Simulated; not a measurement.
# Ho2C: a trial structure relaxed

Where does this trial cell of Ho2C go when cell and atoms are let free?

Program: an electronic-structure code. Level of theory: DFT PBE, scalar-relativistic, plane waves, PAW; 4f electrons in the core of a trivalent norm-conserving potential. These are calculated values, not measurements.

## (1) The structure to begin with

It takes space group P6/mmm (No. 191, hexagonal). The conventional cell has a = 3.365 Å, b = 3.365 Å, c = 7.562 Å, α = 90.00°, β = 90.00°, γ = 120.00°. Ho (site symmetry 6mm) has 1 C at 1.60 Å in its first shell of neighbours. C (site symmetry 6/mmm) has 2 Ho at 1.60 Å in its first shell of neighbours.

As a file:

```
CELL_PARAMETERS angstrom
3.36527 0.00000 0.00000
-1.68264 2.91441 0.00000
0.00000 0.00000 7.56245
ATOMIC_POSITIONS crystal
Ho 0.00000 0.00000 0.28798
Ho 0.00000 0.00000 0.71202
C 0.00000 0.00000 0.50000
```

The cell is invented: random cell by space group and Wyckoff sites (P6/mmm, No. 191). Lengths come from tabulated atomic sizes and are only a guess.

## (2) A first look at the guess

input.yaml reads:

```yaml
crystal:
  lattice:
    - [3.36527291, 0.0, 0.0]
    - [-1.68263645, 2.91441183, 0.0]
    - [0.0, 0.0, 7.56244924]
  atoms:
    - { symbol: Ho, position: [0.0, 0.0, 0.28798257] }
    - { symbol: Ho, position: [0.0, 0.0, 0.71201743] }
    - { symbol: C, position: [0.0, 0.0, 0.5] }
basis:
  ecutwfc: 690
kpoints:
  mp_grid: { grid: [6, 6, 2] }
hamiltonian:
  xc: pbe
  pseudopotentials:
    kind: paw
    paw: { Ho: "pseudopotentials/pbe/nc/lanthanide_3plus/Ho.nc.paw" }
scf:
  occupations: { method: gaussian, width: 0.1 }
  lower_state_search: "off"
output:
  forces: true
  stress: true
  eigenvalues: true
```

Launch:

```
$ dft run input.yaml --threads 1 --pin off --max-ram 2560MiB --backend cpu --events-out ev --progress --plain --runs-dir out
```

Standard output:

```text
[... 37 lines left out ...]
SCF 1 converged in 12 iterations: F = -2642.072080 eV  dr2 = 3.12e-8
SCF converged after 12 iterations
Free energy (F): -2642.072080 eV
Harris-Foulkes:  -2642.072080 eV  (|F-HF|=2.13e-8)
Internal energy: -2642.053249 eV  (E = F + TS)
E sigma→0 (E₀):  -2642.062665 eV
Entropy (-TS):   -0.018831 eV (-6.277 meV/atom)
Fermi energy:    8.518324 eV
--- Per-component energies (eV) ---
  E_band       = -282.848291
  E_kinetic    = 717.402422
  E_local      = -1939.688057  (includes V_loc(G=0)·N_el)
  E_nonlocal   = 62.447765
  E_hartree    = 681.947404
  E_xc         = -660.641293
  E_vxc        = -479.730118  (∫ρ·V_xc dr)
  E_paw        = -99.748698  (= ΣΔE_a)
  E_vpaw       = -7.180165  (= ΣTr[D̂ρ^β])
  E_aug_tail   = 0.000001  (compensation charges beyond the density's cutoff)
  E_ewald      = -1403.772792
  E_smearing   = -0.018831  (= −TS)
  E_closure    = 0.000000  (closes the sum)
  Σ components = -2642.072080   (vs F -2642.072080, Δ=0.00e0)
--- Forces (eV/Å), atoms counted from 1 ---
  atom   1  Ho     0.00000000    -0.00000000   -16.69038372
  atom   2  Ho     0.00000000     0.00000000    16.69038372
  atom   3  C      0.00000000    -0.00000000     0.00000000
  max |Σ_I F_I| component: 4.11e-33 eV/Å
--- Stress (GPa, compression-positive) ---
       10.565036       0.000000       0.000000
       -0.000000      10.565036       0.000000
        0.000000       0.000000     107.524790
  P = ⅓ Tr σ = 42.8850 GPa (428.850 kbar)
--- Band table (eV; the first three rows and the last of 14) ---
  k-point 0: bands = ["-39.8130", "-39.8071", "-16.5279", "-16.0511", "-14.2937", "-14.2937", "-14.1773", "-14.1773", "1.4690", "5.6661", "6.0868", "7.0868", "7.0868", "8.1324", "8.4764", "11.2516", "11.2516"]
  k-point 1: bands = ["-39.8126", "-39.8075", "-16.5146", "-16.0663", "-14.2929", "-14.2929", "-14.1782", "-14.1782", "1.6882", "5.3787", "5.8287", "6.8371", "7.1012", "7.1012", "11.2879", "11.2879", "11.6669"]
  k-point 2: bands = ["-39.7977", "-39.7922", "-16.4952", "-16.0292", "-14.5008", "-14.3763", "-14.3402", "-14.2224", "1.7287", "6.0046", "6.3511", "6.8984", "6.9314", "8.5884", "9.1671", "10.4586", "10.9650"]
  k-point 13: bands = ["-39.7435", "-39.7401", "-16.3683", "-15.9621", "-14.8432", "-14.8432", "-14.7120", "-14.7120", "2.8802", "5.0836", "5.0836", "8.1512", "9.4963", "9.4963", "9.9758", "9.9758", "11.6436"]
```

Wall time 2.7 s (1 thread of Arm Neoverse V2, shared host); peak memory 0.32 GiB.

Read-out: pressure 42.9 GPa, largest force 16.69 eV/Å, gap on this mesh none (metal). A cheap, loose relaxation comes first.

## (3) Coarse relaxation

input.yaml, as its differences from that of step 2:

```diff
@@ -25 +25,6 @@
   eigenvalues: true
+relax:
+  adjacent_minimum: "off"
+  f_tol: 0.04
+  max_steps: 70
+  cell: { stress_tol: 0.4 }
```

Launch:

```
$ dft run input.yaml --threads 1 --pin off --max-ram 2560MiB --backend cpu --events-out ev --progress --plain --runs-dir out
```

Standard output:

```text
Warning: RAYON_NUM_THREADS=1 ignored (pool sized by the plan → 1); use --threads N
Ho: read from a norm-conserving record beside PAW files; such a site has no one-centre terms, and under a hybrid no exact exchange with its core (scaled_semilocal), whatever hamiltonian.pseudopotentials.frozen_core_exchange says
Engine: dft, aarch64-unknown-linux-gnu
Pseudopotentials: kind: paw
Pseudopotential: Ho, nc, valence charge 11, recommended cutoff 680.284656 eV (normal), <dir>
Pseudopotential: C, paw, valence charge 4, recommended cutoff 420 eV (normal), C.paw
Functional definition: PBE
  parameter kappa = 0.804
  parameter beta = 0.06672455060314922
  exchange = pbe_x(kappa = kappa, mu = beta*pi^2/3)
  correlation = pbe_c(beta = beta)
Crystal: 3 atoms, lattice volume = 74.171 Å³
Basis set: ecut = 690 eV, 3015 PW (Γ), exchange–correlation on 60×60×144 points (8 copies of the dense FFT grid, shifted against one another)
Bands: 17, of which v1, the nominal top of the filled ones, is band 13 counted from 1 (12 counted from 0)
Symmetry: 24 space group operations
Space group: P6/mmm (ITA 191), of the structure as read, at distance tolerance 4.2e-5 Å
k-points: 14 of 72
Non-local potential: Ho, projectors of the file, l = 0: 2, l = 1: 2, l = 2: 2, l = 3: 1
Non-local potential: C, projectors of the file, l = 0: 2, l = 1: 2, l = 2: 1
PAW form: soft (Blöchl's): semilocal exchange-correlation on the pseudo side does not see the compensation charge
PAW one-centre angular grid: C, 110 points (default); XC on 64 Gauss nodes
Initial density: superposition of atomic densities (chi_scale 0.1, normalization cell, long waves kept (reshape's long-wave potential 0.30 eV rms))
Initial wavefunctions: pseudopotential atomic-orbital guess
Functional: x = pbe(κ = 0.804, μ = 0.2195149727645171), c = pbe(β = 0.06672455060314922)
SCF iter   1: F=—  HF=-2647.608708 eV  |F-HF|=—  |Δ(HF+E_count)|=         —  Δρ=1.48e-1  dr2=2.43e1  ethr=3.10e-3  ⟨swp⟩=5.2  Hψ=1259  notcnv=0
preconditioner: auto → none  [insulator: Δε(μ)=0.146 eV  Ē_g=6.404 eV  σ=0.100 eV  W_gap=0.53  n_scr=10 (ndim 8)  ℏωp=13.6 eV  f_vac=0.000  D(μ)=0.76/eV (n_scr^D=2)  ε∞_Penn≈5.5]
SCF iter   2: F=—  HF=-2652.522491 eV  |F-HF|=—  |Δ(HF+E_count)|=    4.91e0  Δρ=1.68e-1  dr2=8.76e1  ethr=3.10e-3  ⟨swp⟩=5.0  Hψ=846  notcnv=0  defer=2  recentre
SCF iter   3: F=—  HF=-2643.085137 eV  |F-HF|=—  |Δ(HF+E_count)|=    9.44e0  Δρ=6.68e-2  dr2=6.62e0  ethr=3.10e-3  ⟨swp⟩=4.7  Hψ=884  notcnv=0  defer=3
SCF iter   4: F=—  HF=-2642.212896 eV  |F-HF|=—  |Δ(HF+E_count)|=   8.72e-1  Δρ=3.06e-2  dr2=5.33e-1  ethr=3.10e-3  ⟨swp⟩=3.4  Hψ=589  notcnv=0  defer=2
SCF iter   5: F=—  HF=-2642.086709 eV  |F-HF|=—  |Δ(HF+E_count)|=   1.26e-1  Δρ=1.11e-2  dr2=1.07e-1  ethr=2.05e-3  ⟨swp⟩=2.4  Hψ=449  notcnv=0  defer=2
SCF iter   6: F=—  HF=-2642.082021 eV  |F-HF|=—  |Δ(HF+E_count)|=   4.69e-3  Δρ=7.41e-3  dr2=4.74e-2  ethr=4.13e-4  ⟨swp⟩=2.4  Hψ=410  notcnv=0  defer=2
SCF iter   7: F=—  HF=-2642.072461 eV  |F-HF|=—  |Δ(HF+E_count)|=   9.56e-3  Δρ=1.90e-3  dr2=3.36e-3  ethr=1.82e-4  ⟨swp⟩=2.1  Hψ=356  notcnv=0  defer=2
SCF iter   8: F=—  HF=-2642.072148 eV  |F-HF|=—  |Δ(HF+E_count)|=   3.14e-4  Δρ=5.38e-4  dr2=5.26e-4  ethr=1.29e-5  ⟨swp⟩=2.6  Hψ=371  notcnv=0  defer=2
SCF iter   9: F=—  HF=-2642.072089 eV  |F-HF|=—  |Δ(HF+E_count)|=   5.82e-5  Δρ=1.52e-4  dr2=6.50e-5  ethr=2.02e-6  ⟨swp⟩=2.1  Hψ=325  notcnv=0  defer=2
SCF iter  10: F=—  HF=-2642.072083 eV  |F-HF|=—  |Δ(HF+E_count)|=   6.01e-6  Δρ=1.51e-4  dr2=2.03e-5  ethr=2.50e-7  ⟨swp⟩=2.1  Hψ=344  notcnv=0  defer=2
SCF iter  11: F=—  HF=-2642.072080 eV  |F-HF|=—  |Δ(HF+E_count)|=   2.92e-6  Δρ=2.12e-5  dr2=3.67e-7  ethr=7.80e-8  ⟨swp⟩=2.2  Hψ=338  notcnv=0  defer=2
SCF iter  12: F=-2642.072080 eV  HF=-2642.072080 eV  |F-HF|=2.05e-8  |Δ(HF+E_count)|=   7.89e-8  Δρ=6.46e-6  dr2=3.03e-8  ethr=3.85e-10  ⟨swp⟩=9.4  Hψ=1559  notcnv=0
SCF 1 converged in 12 iterations: F = -2642.072080 eV  dr2 = 3.03e-8
relax step   1: F+E_penalty+E_count = -2642.07208033 eV  Δ(F+E_penalty+E_count) = +0.000e0 eV  max|allowed force component| = 1.669e1 eV/Å  Δτ_max = 0.0000 Å  P = +42.885 GPa  Ω = 74.171 Å³  (12 SCF iters, dr2 threshold 1.00e-7 eV, accepted)
Crystal: 3 atoms, lattice volume = 80.638 Å³
Basis set: ecut = 690 eV, 3291 PW (Γ), exchange–correlation on 60×60×144 points (8 copies of the dense FFT grid, shifted against one another)
Initial density: handed on by an earlier stage of this run
Initial wavefunctions: those handed on with the density
SCF iter   1: F=—  HF=-2647.405574 eV  |F-HF|=—  |Δ(HF+E_count)|=         —  Δρ=6.54e-2  dr2=8.03e0  ethr=3.10e-3  ⟨swp⟩=8.6  Hψ=1488  notcnv=0
preconditioner: auto → Kerker (q_TF=auto, 2.259 Å⁻¹)  [metal: Δε(μ)=0.032 eV  Ē_g=3.559 eV  σ=0.100 eV  W_gap=0.18  n_scr=22 (ndim 8)  ℏωp=13.1 eV  f_vac=0.000  D(μ)=4.61/eV (n_scr^D=36)]
SCF iter   2: F=—  HF=-2646.701171 eV  |F-HF|=—  |Δ(HF+E_count)|=   7.04e-1  Δρ=3.30e-2  dr2=2.08e0  ethr=3.10e-3  ⟨swp⟩=2.3  Hψ=449  notcnv=0
SCF iter   3: F=—  HF=-2646.567964 eV  |F-HF|=—  |Δ(HF+E_count)|=   1.33e-1  Δρ=2.21e-2  dr2=7.83e-1  ethr=3.10e-3  ⟨swp⟩=2.2  Hψ=363  notcnv=0
SCF iter   4: F=—  HF=-2646.596197 eV  |F-HF|=—  |Δ(HF+E_count)|=   2.82e-2  Δρ=2.50e-2  dr2=7.29e-1  ethr=3.01e-3  ⟨swp⟩=1.9  Hψ=364  notcnv=0
SCF iter   5: F=—  HF=-2646.563933 eV  |F-HF|=—  |Δ(HF+E_count)|=   3.23e-2  Δρ=1.90e-2  dr2=4.82e-1  ethr=2.80e-3  ⟨swp⟩=1.0  Hψ=245  notcnv=0
SCF iter   6: F=—  HF=-2646.524409 eV  |F-HF|=—  |Δ(HF+E_count)|=   3.95e-2  Δρ=7.81e-3  dr2=8.33e-2  ethr=1.85e-3  ⟨swp⟩=1.1  Hψ=238  notcnv=0
SCF iter   7: F=—  HF=-2646.518482 eV  |F-HF|=—  |Δ(HF+E_count)|=   5.93e-3  Δρ=9.56e-4  dr2=1.44e-3  ethr=3.20e-4  ⟨swp⟩=1.3  Hψ=251  notcnv=0  defer=1
SCF iter   8: F=—  HF=-2646.518560 eV  |F-HF|=—  |Δ(HF+E_count)|=   7.79e-5  Δρ=1.77e-4  dr2=4.40e-5  ethr=5.55e-6  ⟨swp⟩=2.1  Hψ=347  notcnv=0  defer=1
SCF iter   9: F=—  HF=-2646.518557 eV  |F-HF|=—  |Δ(HF+E_count)|=   2.19e-6  Δρ=1.54e-4  dr2=2.88e-5  ethr=1.69e-7  ⟨swp⟩=3.0  Hψ=446  notcnv=0
SCF iter  10: F=-2646.518555 eV  HF=-2646.518555 eV  |F-HF|=8.56e-8  |Δ(HF+E_count)|=   2.01e-6  Δρ=1.14e-5  dr2=1.63e-7  ethr=1.15e-9  ⟨swp⟩=6.9  Hψ=1386  notcnv=0
the search or the solves at the SCF's close seem to have found levels that the self-consistency loop had missed (the run counts 1). By its estimate they hold under 1e-12 electrons; where the run keeps them, the occupations were computed again with them
SCF 2 converged in 10 iterations: F = -2646.518555 eV  dr2 = 1.63e-7
relax step   2: F+E_penalty+E_count = -2646.51855539 eV  Δ(F+E_penalty+E_count) = -4.446e0 eV  max|allowed force component| = 6.766e0 eV/Å  Δτ_max = 0.1922 Å  P = +18.813 GPa  Ω = 80.638 Å³  energy of the carried Pulay correction = -4.041e-4 eV  (10 SCF iters, dr2 threshold 3.00e-7 eV, accepted)
Crystal: 3 atoms, lattice volume = 91.579 Å³
Basis set: ecut = 690 eV, 3723 PW (Γ), exchange–correlation on 60×60×144 points (8 copies of the dense FFT grid, shifted against one another)
SCF iter   1: F=—  HF=-2648.759701 eV  |F-HF|=—  |Δ(HF+E_count)|=         —  Δρ=5.07e-2  dr2=6.24e0  ethr=3.10e-3  ⟨swp⟩=8.1  Hψ=1491  notcnv=0
preconditioner: auto → Kerker (q_TF=auto, 2.212 Å⁻¹)  [metal: Δε(μ)=0.011 eV  Ē_g=3.384 eV  σ=0.100 eV  W_gap=0.06  n_scr=22 (ndim 8)  ℏωp=12.3 eV  f_vac=0.000  D(μ)=8.25/eV (n_scr^D=112)]
SCF iter   2: F=—  HF=-2648.382640 eV  |F-HF|=—  |Δ(HF+E_count)|=   3.77e-1  Δρ=3.01e-2  dr2=2.25e0  ethr=3.10e-3  ⟨swp⟩=1.6  Hψ=362  notcnv=0
SCF iter   3: F=—  HF=-2648.204274 eV  |F-HF|=—  |Δ(HF+E_count)|=   1.78e-1  Δρ=8.73e-3  dr2=2.57e-1  ethr=3.10e-3  ⟨swp⟩=2.1  Hψ=352  notcnv=0  defer=1
SCF iter   4: F=—  HF=-2648.187529 eV  |F-HF|=—  |Δ(HF+E_count)|=   1.67e-2  Δρ=1.72e-3  dr2=6.18e-3  ethr=9.90e-4  ⟨swp⟩=1.3  Hψ=359  notcnv=0
SCF iter   5: F=—  HF=-2648.187222 eV  |F-HF|=—  |Δ(HF+E_count)|=   3.07e-4  Δρ=5.78e-4  dr2=4.91e-4  ethr=2.38e-5  ⟨swp⟩=2.0  Hψ=293  notcnv=0
SCF iter   6: F=—  HF=-2648.187212 eV  |F-HF|=—  |Δ(HF+E_count)|=   9.18e-6  Δρ=1.60e-4  dr2=3.08e-5  ethr=1.89e-6  ⟨swp⟩=2.4  Hψ=354  notcnv=0
SCF iter   7: F=—  HF=-2648.187239 eV  |F-HF|=—  |Δ(HF+E_count)|=   2.61e-5  Δρ=3.74e-5  dr2=1.19e-6  ethr=1.19e-7  ⟨swp⟩=2.4  Hψ=405  notcnv=0
SCF iter   8: F=-2648.187239 eV  HF=-2648.187239 eV  |F-HF|=3.56e-8  |Δ(HF+E_count)|=   3.03e-7  Δρ=1.27e-5  dr2=8.75e-8  ethr=1.15e-9  ⟨swp⟩=8.1  Hψ=1355  notcnv=0
SCF 3 converged in 8 iterations: F = -2648.187239 eV  dr2 = 8.75e-8
relax step   3: F+E_penalty+E_count = -2648.18723888 eV  Δ(F+E_penalty+E_count) = -1.669e0 eV  max|allowed force component| = 4.366e0 eV/Å  Δτ_max = 0.0700 Å  P = +9.939 GPa  Ω = 91.579 Å³  energy of the carried Pulay correction = -1.016e-3 eV  (8 SCF iters, dr2 threshold 3.00e-7 eV, accepted)
[... 12 lines left out ...]
relax step   4: F+E_penalty+E_count = -2649.17189893 eV  Δ(F+E_penalty+E_count) = -9.847e-1 eV  max|allowed force component| = 6.547e-1 eV/Å  Δτ_max = 0.1188 Å  P = -1.033 GPa  Ω = 98.418 Å³  energy of the carried Pulay correction = -1.360e-3 eV  (8 SCF iters, dr2 threshold 3.00e-7 eV, accepted)
[... 15 lines left out ...]
relax step   5: F+E_penalty+E_count = -2649.34862011 eV  Δ(F+E_penalty+E_count) = -1.767e-1 eV  max|allowed force component| = 4.385e-1 eV/Å  Δτ_max = 0.1175 Å  P = -0.512 GPa  Ω = 88.350 Å³  energy of the carried Pulay correction = -8.441e-4 eV  (10 SCF iters, dr2 threshold 3.00e-7 eV, accepted)
[... 13 lines left out ...]
relax step   6: F+E_penalty+E_count = -2649.33952758 eV  Δ(F+E_penalty+E_count) = +9.093e-3 eV  max|allowed force component| = 5.250e-1 eV/Å  Δτ_max = 0.1516 Å  P = +0.950 GPa  Ω = 77.051 Å³  energy of the carried Pulay correction = -1.842e-4 eV  (9 SCF iters, dr2 threshold 3.00e-7 eV, rejected (line search))
[... 14 lines left out ...]
relax step   7: F+E_penalty+E_count = -2649.39939931 eV  Δ(F+E_penalty+E_count) = -5.078e-2 eV  max|allowed force component| = 1.163e-1 eV/Å  Δτ_max = 0.0656 Å  P = -0.601 GPa  Ω = 83.605 Å³  energy of the carried Pulay correction = -5.784e-4 eV  (10 SCF iters, accepted)
[... 12 lines left out ...]
relax step   8: F+E_penalty+E_count = -2649.40467432 eV  Δ(F+E_penalty+E_count) = -5.275e-3 eV  max|allowed force component| = 6.425e-2 eV/Å  Δτ_max = 0.0050 Å  P = -0.279 GPa  Ω = 82.369 Å³  energy of the carried Pulay correction = -5.066e-4 eV  (7 SCF iters, dr2 threshold 3.00e-7 eV, accepted)
[... 10 lines left out ...]
relax step   9: F+E_penalty+E_count = -2649.40522287 eV  Δ(F+E_penalty+E_count) = -5.486e-4 eV  max|allowed force component| = 3.705e-3 eV/Å  Δτ_max = 0.0024 Å  P = -0.013 GPa  Ω = 81.889 Å³  energy of the carried Pulay correction = -4.784e-4 eV  (6 SCF iters, dr2 threshold 3.00e-7 eV, accepted)
Initial wavefunctions: pseudopotential atomic-orbital guess (no wavefunctions were taken with the density)
iter 1 solved again at ethr=3.38e-7 eV; its pass at ethr=3.10e-3 eV (dr2=8.80e-5 eV) is discarded
SCF iter   1: F=—  HF=-2649.406291 eV  |F-HF|=—  |Δ(HF+E_count)|=         —  Δρ=1.06e-4  dr2=6.70e-7  ethr=3.38e-7  ⟨swp⟩=4.1  Hψ=1922  notcnv=0
preconditioner: auto → Kerker (q_TF=auto, 2.253 Å⁻¹)  [metal: Δε(μ)=0.041 eV  Ē_g=3.919 eV  σ=0.100 eV  W_gap=0.23  n_scr=22 (ndim 8)  ℏωp=13.0 eV  f_vac=0.000  D(μ)=3.95/eV (n_scr^D=36)]
SCF iter   2: F=—  HF=-2649.406294 eV  |F-HF|=—  |Δ(HF+E_count)|=   3.06e-6  Δρ=5.58e-5  dr2=1.86e-7  ethr=2.58e-9  ⟨swp⟩=3.1  Hψ=429  notcnv=0
SCF iter   3: F=—  HF=-2649.406295 eV  |F-HF|=—  |Δ(HF+E_count)|=   7.28e-7  Δρ=1.89e-6  dr2=2.40e-9  ethr=7.15e-10  ⟨swp⟩=2.1  Hψ=399  notcnv=0
SCF iter   4: F=-2649.406295 eV  HF=-2649.406295 eV  |F-HF|=5.43e-10  |Δ(HF+E_count)|=  2.93e-10  Δρ=6.52e-7  dr2=9.34e-10  ethr=7.38e-12  ⟨swp⟩=6.5  Hψ=1138  notcnv=0
SCF 10 converged in 4 iterations: F = -2649.406295 eV  dr2 = 9.34e-10
relax step  10: F+E_penalty+E_count = -2649.40629515 eV  Δ(F+E_penalty+E_count) = -1.072e-3 eV  max|allowed force component| = 3.939e-3 eV/Å  Δτ_max = 0.0000 Å  P = +0.022 GPa  Ω = 81.889 Å³  stress off target by 3.65e-2 GPa  SCF on the basis re-selected at this cell (its energy is not comparable with the rows above)  (4 SCF iters)
basis re-selected at this cell: Δ(F+E_penalty+E_count) = -1.072e-3 eV, ΔP = +0.035 GPa vs the last step (what re-selecting the basis moved, of the pressure what is left beyond the Pulay correction that the steps carried, after the strain that the cell walked since its last selection, with what the two solves' SCF thresholds leave and, on support functions, any second-order correction that the steps lacked; it is no measure of the basis error at this ecutwfc). This SCF's stress stands 3.65e-2 GPa from its target on what of the cell is left free (relax.cell.stress_tol is 4.00e-1 GPa) and its largest allowed force component is 3.94e-3 eV/Å (relax.f_tol is 4.00e-2 eV/Å): within both
SCF converged after 4 iterations
Free energy (F): -2649.406295 eV
Harris-Foulkes:  -2649.406295 eV  (|F-HF|=5.43e-10)
Internal energy: -2649.386546 eV  (E = F + TS)
E sigma→0 (E₀):  -2649.396420 eV
Entropy (-TS):   -0.019750 eV (-6.583 meV/atom)
Fermi energy:    7.576668 eV
--- Per-component energies (eV) ---
  E_band       = -307.615655
  E_kinetic    = 671.391067
  E_local      = -1424.874698  (includes V_loc(G=0)·N_el)
  E_nonlocal   = 57.155406
  E_hartree    = 428.230306
  E_xc         = -647.878083
  E_vxc        = -462.744810  (∫ρ·V_xc dr)
  E_paw        = -97.941646  (= ΣΔE_a)
  E_vpaw       = -5.003253  (= ΣTr[D̂ρ^β])
  E_aug_tail   = 0.000000  (compensation charges beyond the density's cutoff)
  E_ewald      = -1635.468899
  E_smearing   = -0.019750  (= −TS)
  E_closure    = -0.000000  (closes the sum)
  Σ components = -2649.406295   (vs F -2649.406295, Δ=0.00e0)
--- Forces (eV/Å), atoms counted from 1 ---
  atom   1  Ho     0.00000000    -0.00000000     0.00393891
  atom   2  Ho     0.00000000    -0.00000000    -0.00393891
  atom   3  C      0.00000000    -0.00000000     0.00000000
  max |Σ_I F_I| component: 8.67e-19 eV/Å
--- Stress (GPa, compression-positive) ---
        0.036515       0.000000       0.000000
        0.000000       0.036515       0.000000
        0.000000       0.000000      -0.005971
  P = ⅓ Tr σ = 0.0224 GPa (0.224 kbar)
--- Band table (eV; the first three rows and the last of 14) ---
  k-point 0: bands = ["-41.2015", "-41.1846", "-16.1854", "-15.8640", "-15.8640", "-15.8628", "-15.8376", "-15.8376", "-1.2987", "3.9838", "4.9295", "6.6864", "7.8363", "8.6866", "8.6866", "9.9675", "9.9675"]
  k-point 1: bands = ["-41.2013", "-41.1848", "-16.1490", "-15.9026", "-15.8621", "-15.8621", "-15.8395", "-15.8395", "-1.1627", "3.3575", "5.2766", "6.2826", "8.6674", "8.7830", "8.7830", "10.0072", "10.0072"]
  k-point 2: bands = ["-41.1918", "-41.1751", "-16.1622", "-16.0068", "-15.9764", "-15.8967", "-15.8696", "-15.8452", "-1.0948", "4.5778", "5.5943", "6.8813", "7.1166", "8.4965", "8.8219", "9.3208", "9.6825"]
  k-point 13: bands = ["-41.1576", "-41.1417", "-16.2466", "-16.2466", "-16.2154", "-16.2154", "-16.0491", "-15.8163", "-0.1365", "6.1193", "6.2507", "6.2507", "7.5966", "7.5966", "9.3355", "9.3355", "9.5289"]
--- Relaxed structure (9 steps of the walk, 8 accepted, 1 SCFs on fresh bases) ---
  F+E_penalty+E_count = -2649.40629515 eV   max|allowed force component| = 3.939e-3 eV/Å   (the final SCF, on the basis selected at the relaxed cell)
  cell:  # Å, volume = 81.8888 Å³
    - [3.483601395208852, -2.9882541907583006e-9, 0.0]
    - [-1.741800695016522, 3.0168873064039072, 0.0]
    - [0.0, 0.0, 7.791786530340375]
  atoms:
    - { symbol: Ho, position: [1.0451193000184182e-35, 1.835189968197485e-36, 0.21435207362228578] }
    - { symbol: Ho, position: [-8.621380916310159e-36, 1.8244342162769554e-36, 0.7856479263777139] }
    - { symbol: C, position: [-1.8298120838740232e-36, -3.65962418447444e-36, 0.49999999999999983] }
```

Wall time 24 s (1 thread of Arm Neoverse V2, shared host); peak memory 0.34 GiB.

Relaxation path:

| step | energy from step 1 (eV/cell) | largest force component (eV/Å) | pressure (GPa) | volume (Å³) |
| --- | --- | --- | --- | --- |
| 1 | 0.0000 | 16.6904 | 42.88 | 74.17 |
| 2 | -4.4465 | 6.7661 | 18.81 | 80.64 |
| 3 | -6.1152 | 4.3657 | 9.94 | 91.58 |
| 4 | -7.0998 | 0.6547 | -1.03 | 98.42 |
| 5 | -7.2765 | 0.4385 | -0.51 | 88.35 |
| 6 | -7.2674 | 0.5250 | 0.95 | 77.05 |
| 7 | -7.3273 | 0.1163 | -0.60 | 83.61 |
| 8 | -7.3326 | 0.0642 | -0.28 | 82.37 |
| 9 | -7.3331 | 0.0037 | -0.01 | 81.89 |
| 10 | -7.3342 | 0.0039 | 0.02 | 81.89 |

Step 1 is the start. Step 10 repeats the geometry before it on a plane-wave basis chosen anew for that cell, so its energy need not be comparable with the rows above. Step 6 was tried and not accepted.

|  | before | after | change |
| --- | --- | --- | --- |
| a (Å) | 3.365 | 3.484 | +3.5 % |
| b (Å) | 3.365 | 3.484 | +3.5 % |
| c (Å) | 7.562 | 7.792 | +3.0 % |
| volume (Å³/atom) | 24.72 | 27.30 | +10.4 % |
| shortest distance (Å) | 1.603 | 2.226 | +38.8 % |
| space group (0.01 Å) | P6/mmm | P6/mmm | same |

Forces and stress were held to the start's 24 operations: a distortion of lower symmetry was not tested.

(Continued in part 2 of 2.)
